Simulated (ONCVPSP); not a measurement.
# An ONCV potential for Cu, from input to tests

Aim: build the potential from the settings below, then test how well it stands in for the atom: other configurations, scattering, ghost states and the plane-wave cutoff that it needs.

Method: ONCVPSP 4.0.1.1 (patched build), PBE, scalar-relativistic.

### 1 The atom and the settings

The settings as typed:

* element: copper (Cu, Z = 29)
* type: optimised norm-conserving Vanderbilt (ONCV)
* frozen core: [Ne]
* valence charge: 19
* reference configuration: 3s2 3p6 3d10 4s1
* partial waves: 3s+4s: rc 1.15 bohr, ncon 4, nbas 8, qcut 8 1/bohr, 2 projectors; 3p: rc 1.05 bohr, ncon 4, nbas 8, qcut 10.3 1/bohr, 2 projectors, debl 3.1 Ha; 3d: rc 1.60 bohr, ncon 4, nbas 9, qcut 9.1 1/bohr, 2 projectors, debl 2.8 Ha
* local potential: polynomial inside 1.00 bohr (lpopt 5, dvloc0 0 Ha)
* core correction: Teter function, fcfact 5.5, rcfact 1.4

The outer shells as boxes (Hund's rule for the drawing; the calculation is spin-unpolarised):

```
[Ne] core
3s [↑↓]
3p [↑↓][↑↓][↑↓]
3d [↑↓][↑↓][↑↓][↑↓][↑↓]
4s [↑ ]
```

The nodes and maxima of the atom's own shells, from an earlier all-electron run, set the scale for the radii.

All-electron outer shells of the reference configuration (PBE, scalar-relativistic, ld1.x):

```tsv
shell	level (eV)	outermost node (bohr)	outermost maximum (bohr)
2p	-916.98	–	0.16
3s	-114.70	0.29	0.61
3p	-72.14	0.26	0.62
3d	-5.04	–	0.60
4s	-4.61	0.89	2.27
4p	-0.70	0.97	3.65
```

### 2 The generation run

Contents of Cu.dat:

```
# ATOM AND REFERENCE CONFIGURATION
# atsym  z   nc   nv     iexc    psfile
  Cu 29.00    3    4        4      upf
#
#   n    l    f
    1    0    2.00
    2    0    2.00
    2    1    6.00
    3    0    2.00
    3    1    6.00
    3    2   10.00
    4    0    1.00
#
# PSEUDOPOTENTIAL AND OPTIMIZATION
# lmax
    2
#
#   l,   rc,      ep,       ncon, nbas, qcut
    0    1.15    0.00    4    8    8.00
    1    1.05    0.00    4    8   10.30
    2    1.60    0.00    4    9    9.10
#
# LOCAL POTENTIAL
# lloc, lpopt,  rc(5),   dvloc0
    4    5    1.00    0.00
#
# VANDERBILT-KLEINMAN-BYLANDER PROJECTORs
# l, nproj, debl
    0    2    1.90
    1    2    3.10
    2    2    2.80
#
# MODEL CORE CHARGE
# icmod, fcfact, rcfact
    3    5.50    1.40
#
# LOG DERIVATIVE ANALYSIS
# epsh1, epsh2, depsh
   -6.00    5.00    0.04
#
# OUTPUT GRID
# rlmax, drl
    6.00    0.01
#
# TEST CONFIGURATIONS
# ncnf
    4
# nvcnf
#   n    l    f
    4
    3    0    2.00
    3    1    6.00
    3    2   10.00
    4    0    0.00
#
    4
    3    0    2.00
    3    1    6.00
    3    2    9.00
    4    0    0.00
#
    4
    3    0    2.00
    3    1    6.00
    3    2    8.00
    4    0    0.00
#
    5
    3    0    2.00
    3    1    6.00
    3    2    9.00
    4    0    1.00
    4    1    1.00
#
```

Command:

```sh
$ oncvpsp.x < Cu.dat > Cu.out
```

The output, Cu.out (without the consistency checks and plot data):

```text
ONCVPSP  (Optimized Norm-Conservinng Vanderbilt PSeudopotential)
scalar-relativistic version 4.0.1.1, modified

#   n    l    f        energy (Ha)
    1    0    2.00    -3.2527452E+02
    2    0    2.00    -3.9045224E+01
    2    1    6.00    -3.3698282E+01
    3    0    2.00    -4.2152924E+00
    3    1    6.00    -2.6512387E+00
    3    2   10.00    -1.8516466E-01
    4    0    1.00    -1.6941097E-01

Reference configufation results
  iterations    31
  all-electron total energy (Ha)   -1.65484922D+03

Begin loop to  construct optimized pseudo wave functions
and semi-local pseudopoentials for all angular momenta

Calculating optimized projector #   1

 for l=   0

    Fraction of norm inside rc  0.932761
    Optimizing pswf for qcut=   8.01 a_B^-1,  ecut=  32.06 Ha
    Residual kinetic energy error=  3.39D-04 Ha

    Energy error per electron        Cutoff
         Ha          eV             Ha
         0.01000     0.27211       12.06
         0.00100     0.02721       26.83
         0.00010     0.00272       84.39
         0.00001     0.00027      139.22

Calculating optimized projector #   2

 for l=   0

    Fraction of norm inside rc  0.027477
    Optimizing pswf for qcut=   8.01 a_B^-1,  ecut=  32.06 Ha
    Residual kinetic energy error=  1.27D-04 Ha

    Energy error per electron        Cutoff
         Ha          eV             Ha
         0.01000     0.27211        8.68
         0.00100     0.02721       19.45
         0.00010     0.00272       33.59
         0.00001     0.00027      103.44

   Wellstate for l =  1  n =  4
     eigenvalue =   0.4488
     asymptotic potential =   0.9488
     half-point radius =  2.7028

Calculating optimized projector #   1

 for l=   1

    Fraction of norm inside rc  0.847228
    Optimizing pswf for qcut=  10.31 a_B^-1,  ecut=  53.17 Ha
    Residual kinetic energy error=  4.39D-05 Ha

    Energy error per electron        Cutoff
         Ha          eV             Ha
         0.01000     0.27211       34.96
         0.00100     0.02721       43.52
         0.00010     0.00272       50.81
         0.00001     0.00027       98.20

Calculating optimized projector #   2

 for l=   1

    Fraction of norm inside rc  0.047503
    Optimizing pswf for qcut=  10.31 a_B^-1,  ecut=  53.17 Ha
    Residual kinetic energy error=  7.91D-06 Ha

    Energy error per electron        Cutoff
         Ha          eV             Ha
         0.01000     0.27211       27.18
         0.00100     0.02721       37.42
         0.00010     0.00272       45.44
         0.00001     0.00027       52.78

   Wellstate for l =  2  n =  5
     eigenvalue =   2.6148
     asymptotic potential =   3.1148
     half-point radius =  3.1359

Calculating optimized projector #   1

 for l=   2

    Fraction of norm inside rc  0.843189
    Optimizing pswf for qcut=   9.11 a_B^-1,  ecut=  41.52 Ha
    Residual kinetic energy error=  5.36D-05 Ha

    Energy error per electron        Cutoff
         Ha          eV             Ha
         0.01000     0.27211       30.90
         0.00100     0.02721       35.90
         0.00010     0.00272       40.05
         0.00001     0.00027      126.33

Calculating optimized projector #   2

 for l=   2

    Fraction of norm inside rc  0.163819
    Optimizing pswf for qcut=   9.11 a_B^-1,  ecut=  41.52 Ha
    Residual kinetic energy error=  3.61D-04 Ha

    Energy error per electron        Cutoff
         Ha          eV             Ha
         0.01000     0.27211       32.96
         0.00100     0.02721       38.97
         0.00010     0.00272       73.37
         0.00001     0.00027      148.44

Construct Vanderbilt / Kleinmman-Bylander projectors

B matrix Hermiticity error, ll=   0
   1   2    4.2287E-04

  Orthonormal projector coefficients  1.0634E+01  2.1953E+00

B matrix Hermiticity error, ll=   1
   1   2    4.2775E-04

  Orthonormal projector coefficients  1.7424E+00 -1.1977E+00

B matrix Hermiticity error, ll=   2
   1   2   -2.7454E-04

  Orthonormal projector coefficients -5.9200E+00 -2.6891E+00

Model core correction analysis
  based on d2Exc/dn_idn_j

d2excae - all-electron derivatives

   -4.338144D-02   -4.014180D-02   -2.757816D-02   -1.541291D-03
   -4.014198D-02   -3.848482D-02   -2.725529D-02   -1.864240D-03
   -2.757852D-02   -2.725551D-02   -2.460790D-02   -7.274296D-03
   -1.541147D-03   -1.863896D-03   -7.272240D-03   -3.482237D-02

d2excps - pseudofunction derivatives with no core correction

   -5.796187D-02   -4.444914D-02   -2.402346D-02   -2.484560D-03
   -4.445127D-02   -4.225550D-02   -2.589500D-02   -2.146234D-03
   -2.402350D-02   -2.589518D-02   -2.552558D-02   -6.960490D-03
   -2.485180D-03   -2.145922D-03   -6.958434D-03   -3.478560D-02

rms 2nd derivative error    4.300328E-03

rmatch, rhocmatch    0.3715   54.4949

Teter function model core charge with specified parameters

d2excps - pseudofunction derivatives with core correction

   -4.096390D-02   -3.855798D-02   -2.334268D-02   -1.623051D-03
   -3.855795D-02   -3.864269D-02   -2.546566D-02   -1.861381D-03
   -2.334274D-02   -2.546577D-02   -2.568812D-02   -6.918864D-03
   -1.622912D-03   -1.861050D-03   -6.916808D-03   -3.474212D-02

rms 2nd derivative error    1.847525E-03

Pseudoatom total energy -187.410203

Diagnostic tests using Vanderbilt-Kleinman-Bylander pseudopotentials
  1 or more projectors used as specified by nproj input data

   l    rcore       rmatch      e in        delta e   norm test  slope test

   0   1.1508592   1.1858018  -4.2152924   0.0000092   1.0002163   1.0002046
   0   1.1508592   1.1858018  -0.1694110   0.0000064   1.0000622   1.0000499

   1   1.0520890   1.0840327  -2.6512387   0.0000186   1.0001969   1.0002302
   1   1.0520890   1.0840327   0.4487613   0.0000810   1.0004443   1.0004443

   2   1.6088262   1.6576736  -0.1851647  -0.0000022   1.0001166   1.0001225
   2   1.6088262   1.6576736   2.6148353   0.0000496   1.0001304   1.0001304

 Testing for bound ghosts
   n   l    E NL Schr. Eq   E Basis Diag.   E Cutoff

   1   0       -4.215283       -4.215278    199.24
   2   0       -0.169405        0.076645    199.24

   2   1       -2.651220       -2.651051    273.98

   3   2       -0.185167       -0.183412    171.37

 Testing for highly-localized positive-energy ghosts
       l    <radius>/rc     E Basis Diag.   E Cutoff

Test configuration 0

   n   l     f        eae           eps        diff
   1   0  2.0000 -325.27451999
   2   0  2.0000  -39.04522397
   2   1  6.0000  -33.69828223
   3   0  2.0000   -4.21529237   -4.21528321    9.16D-06
   3   1  6.0000   -2.65123870   -2.65122013    1.86D-05
   3   2 10.0000   -0.18516466   -0.18516684   -2.17D-06
   4   0  1.0000   -0.16941097   -0.16940454    6.43D-06

    Total energies and differences
      AE_ref= -1.65484922D+03  AE_tst= -1.65484922D+03  dif=  0.00D+00
      PS_ref= -1.87410203D+02  PS_tst= -1.87410203D+02  dif= -3.93D-11
      PSP excitation error=  3.93D-11

Test configuration 1

   n   l     f        eae           eps        diff
   1   0  2.0000 -325.59186900
   2   0  2.0000  -39.35290449
   2   1  6.0000  -34.00678728
   3   0  2.0000   -4.53200588   -4.53272975   -7.24D-04
   3   1  6.0000   -2.96913099   -2.96892729    2.04D-04
   3   2 10.0000   -0.50194273   -0.50282266   -8.80D-04

    Total energies and differences
      AE_ref= -1.65484922D+03  AE_tst= -1.65454971D+03  dif=  3.00D-01
      PS_ref= -1.87410203D+02  PS_tst= -1.87111028D+02  dif=  2.99D-01
      PSP excitation error=  3.38D-04

Test configuration 2

   n   l     f        eae           eps        diff
   1   0  2.0000 -326.21755518
   2   0  2.0000  -39.99094519
   2   1  6.0000  -34.64342349
   3   0  2.0000   -5.15541721   -5.15419104    1.23D-03
   3   1  6.0000   -3.58743895   -3.58647416    9.65D-04
   3   2  9.0000   -1.08881248   -1.08640219    2.41D-03

    Total energies and differences
      AE_ref= -1.65484922D+03  AE_tst= -1.65376575D+03  dif=  1.08D+00
      PS_ref= -1.87410203D+02  PS_tst= -1.86327081D+02  dif=  1.08D+00
      PSP excitation error=  3.47D-04

Test configuration 3

psatom: WARNING lschvkbb convergence error n,l,iter=   3   2   3
ea(ii),et,emin,emax -1.851668E-01 -2.036835E-01 -2.036835E-01 -2.036835E-01
run_config: WARNING for fully non-local PS atom, stg. 1
 WARNING no output for configuration 4

Test configuration 4

   n   l     f        eae           eps        diff
   1   0  2.0000 -325.54362791
   2   0  2.0000  -39.33152064
   2   1  6.0000  -33.98272063
   3   0  2.0000   -4.48747822   -4.48324454    4.23D-03
   3   1  6.0000   -2.91886881   -2.91626971    2.60D-03
   3   2  9.0000   -0.42582113   -0.42113663    4.68D-03
   4   0  1.0000   -0.26246924   -0.26317914   -7.10D-04
   4   1  1.0000   -0.07749911   -0.07764112   -1.42D-04

    Total energies and differences
      AE_ref= -1.65484922D+03  AE_tst= -1.65459886D+03  dif=  2.50D-01
      PS_ref= -1.87410203D+02  PS_tst= -1.87161629D+02  dif=  2.49D-01
      PSP excitation error=  1.79D-03
```

It took 5.7 s on 1 thread of Neoverse-N1, shared host.

Partial waves on a coarse radial grid (AE all-electron, PS pseudo):

| r (bohr) | 3p AE | 3p PS |
| --- | --- | --- |
| 0.080 | -0.5403 | 0.0569 |
| 0.160 | -0.5853 | 0.2155 |
| 0.240 | -0.1376 | 0.4430 |
| 0.320 | 0.3993 | 0.6947 |
| 0.400 | 0.8261 | 0.9250 |
| 0.480 | 1.0946 | 1.0998 |
| 0.560 | 1.2209 | 1.2008 |
| 0.640 | 1.2422 | 1.2264 |
| 0.720 | 1.1952 | 1.1887 |
| 0.800 | 1.1088 | 1.1073 |
| 0.880 | 1.0031 | 1.0029 |
| 0.960 | 0.8916 | 0.8914 |
| 1.040 | 0.7823 | 0.7821 |
| 1.120 | 0.6798 | 0.6796 |
| 1.200 | 0.5863 | 0.5862 |
| 1.280 | 0.5028 | 0.5027 |
| 1.360 | 0.4292 | 0.4292 |
| 1.440 | 0.3652 | 0.3651 |
| 1.520 | 0.3097 | 0.3097 |
| 1.600 | 0.2621 | 0.2621 |
| 1.680 | 0.2213 | 0.2213 |
| 1.760 | 0.1866 | 0.1866 |
| 1.840 | 0.1571 | 0.1571 |
| 1.920 | 0.1322 | 0.1321 |
| 2.000 | 0.1110 | 0.1110 |
| 2.080 | 0.0932 | 0.0932 |

Densities times 4π (e/bohr³); a dash where the program caps the true core:

| r (bohr) | pseudo valence | true core | model core |
| --- | --- | --- | --- |
| 0.080 | 22.83 | – | 278.1 |
| 0.240 | 40.08 | – | 150.7 |
| 0.400 | 56.41 | 33.22 | 40.71 |
| 0.560 | 57.06 | 1.847 | 4.204 |
| 0.720 | 43.25 | 0.09824 | 0.04803 |
| 0.880 | 25.63 | 0.005222 | 0.006086 |
| 1.040 | 12.65 | 0.0002832 | 5.396e-06 |
| 1.200 | 5.798 | 1.573e-05 | 0.0001628 |
| 1.360 | 2.831 | 9.132e-07 | 2.039e-05 |
| 1.520 | 1.585 | 7.482e-08 | 3.245e-06 |
| 1.680 | 0.9742 | 0 | 0 |
| 1.840 | 0.634 | 0 | 0 |
| 2.000 | 0.4318 | 0 | 0 |

### 3 The configuration tests of the same run

1 test gave no usable energy difference (3s2 3p6 3d8 4s0).

Excitation and ionisation energies from 3s2 3p6 3d10 4s1, with the error of the potential.

| valence configuration | charge | ΔE all-electron (eV) | error AE − PS (meV) |
| --- | --- | --- | --- |
| 3s2 3p6 3d10 4s0 | +1 | 8.150 | +9.2 |
| 3s2 3p6 3d9 4s0 | +2 | 29.483 | +9.4 |
| 3s2 3p6 3d9 4s1 4p1 | 0 | 6.813 | +49 |

### 4 Scattering by logarithmic derivatives

Taken from the files of the generation run. The phase is arctan(r·R′/R) of the radial function R, unwrapped, with energies in Ha. A pole is an energy at which the radial function vanishes at the test radius. The pseudo phase is shifted by a multiple of π to meet the all-electron one at the reference energy. Levels narrower than the energy grid can be missing from the poles. The last column is the largest difference on the grid between −0.5 and +0.5 Ha.

| channel | radius (bohr) | reference (Ha) | poles AE | poles PS | window around the reference with phases within 0.05 rad (Ha) | largest difference near zero (rad) |
| --- | --- | --- | --- | --- | --- | --- |
| s | 1.16 | -0.17 | -3.31 | -3.31 | the whole range | 0.000 |
| p | 1.06 | -2.65 | -0.95 | -0.95 | the whole range | 0.000 |
| d | 1.63 | -0.19 | 0.17 | 0.17 | the whole range | 0.000 |

Phases (rad) along the scan:

| E (Ha) | d AE | d PS | p AE | p PS |
| --- | --- | --- | --- | --- |
| -5.96 | 1.361 | 1.361 | 0.928 | 0.928 |
| -5.40 | 1.348 | 1.348 | 0.777 | 0.777 |
| -4.84 | 1.334 | 1.334 | 0.516 | 0.516 |
| -4.28 | 1.316 | 1.316 | 0.053 | 0.053 |
| -3.72 | 1.293 | 1.293 | -0.551 | -0.551 |
| -3.16 | 1.264 | 1.264 | -0.998 | -0.998 |
| -2.60 | 1.223 | 1.223 | -1.251 | -1.251 |
| -2.04 | 1.161 | 1.161 | -1.401 | -1.401 |
| -1.48 | 1.047 | 1.047 | -1.501 | -1.501 |
| -0.92 | 0.739 | 0.739 | -1.574 | -1.574 |
| -0.36 | -0.716 | -0.716 | -1.633 | -1.633 |
| 0.20 | -1.591 | -1.591 | -1.684 | -1.684 |
| 0.76 | -1.870 | -1.869 | -1.732 | -1.732 |
| 1.32 | -2.156 | -2.155 | -1.779 | -1.779 |
| 1.88 | -2.720 | -2.719 | -1.830 | -1.830 |
| 2.44 | -3.634 | -3.634 | -1.887 | -1.887 |
| 3.00 | -4.162 | -4.162 | -1.954 | -1.954 |
| 3.56 | -4.389 | -4.388 | -2.040 | -2.040 |
| 4.12 | -4.509 | -4.507 | -2.153 | -2.153 |
| 4.68 | -4.585 | -4.582 | -2.311 | -2.312 |

### 5 Convergence and ghost test

Read off the output, the cutoffs (Ha) at which the residual kinetic energy of the hardest occupied pseudo-wave falls to 1 and 0.1 mHa per electron: 44 Ha and 84 Ha.

The program's own ghost test: no bound ghost flagged; no localised positive-energy state flagged.

Cutoff (Ha) at which the first wave of each channel reaches a given error (Ha per electron):

| error | s | p | d |
| --- | --- | --- | --- |
| 1.0e-02 | 12.1 | 35.0 | 30.9 |
| 3.2e-03 | 19.3 | 39.5 | 33.5 |
| 1.0e-03 | 26.8 | 43.5 | 35.9 |
| 3.2e-04 | 33.0 | 47.0 | 38.0 |
| 1.0e-04 | 84.4 | 50.8 | 40.0 |
| 3.2e-05 | 126.7 | 54.9 | 61.3 |
| 1.0e-05 | 139.2 | 98.2 | 126.3 |

### 6 Results

```
                                                quantity                                               value
  cutoffs for 1 and 0.1 mHa per electron, occupied waves                                     44 Ha and 84 Ha
                                            bound ghosts                                          none found
                                          GHOST(+) flags                                  none at low energy
                            largest test error (AE − PS)  +49 meV, for 3s2 3p6 3d9 4s1 4p1 (1 test unsolved)
largest phase difference near zero energy, channels read                                           0.000 rad
 rms error of d²Exc/dn², without and with the model core                                   4.30 and 1.85 mHa
```

**Reading.** By total energies transferability is fair where solved: the largest error is 49 meV on 6.8 eV, for 3s2 3p6 3d9 4s1 4p1. Of the tests 1 gave no usable energy difference, which is a warning in itself. It counts as hard, with 44 Ha needed at the looser tolerance. At the looser tolerance the 3p wave is the slowest; 3d needs 36 Ha. No bound ghost shows below the valence levels. Near zero energy the phases of the channels with partial waves agree within 0.001 rad. All of this concerns the isolated atom, not yet a solid.
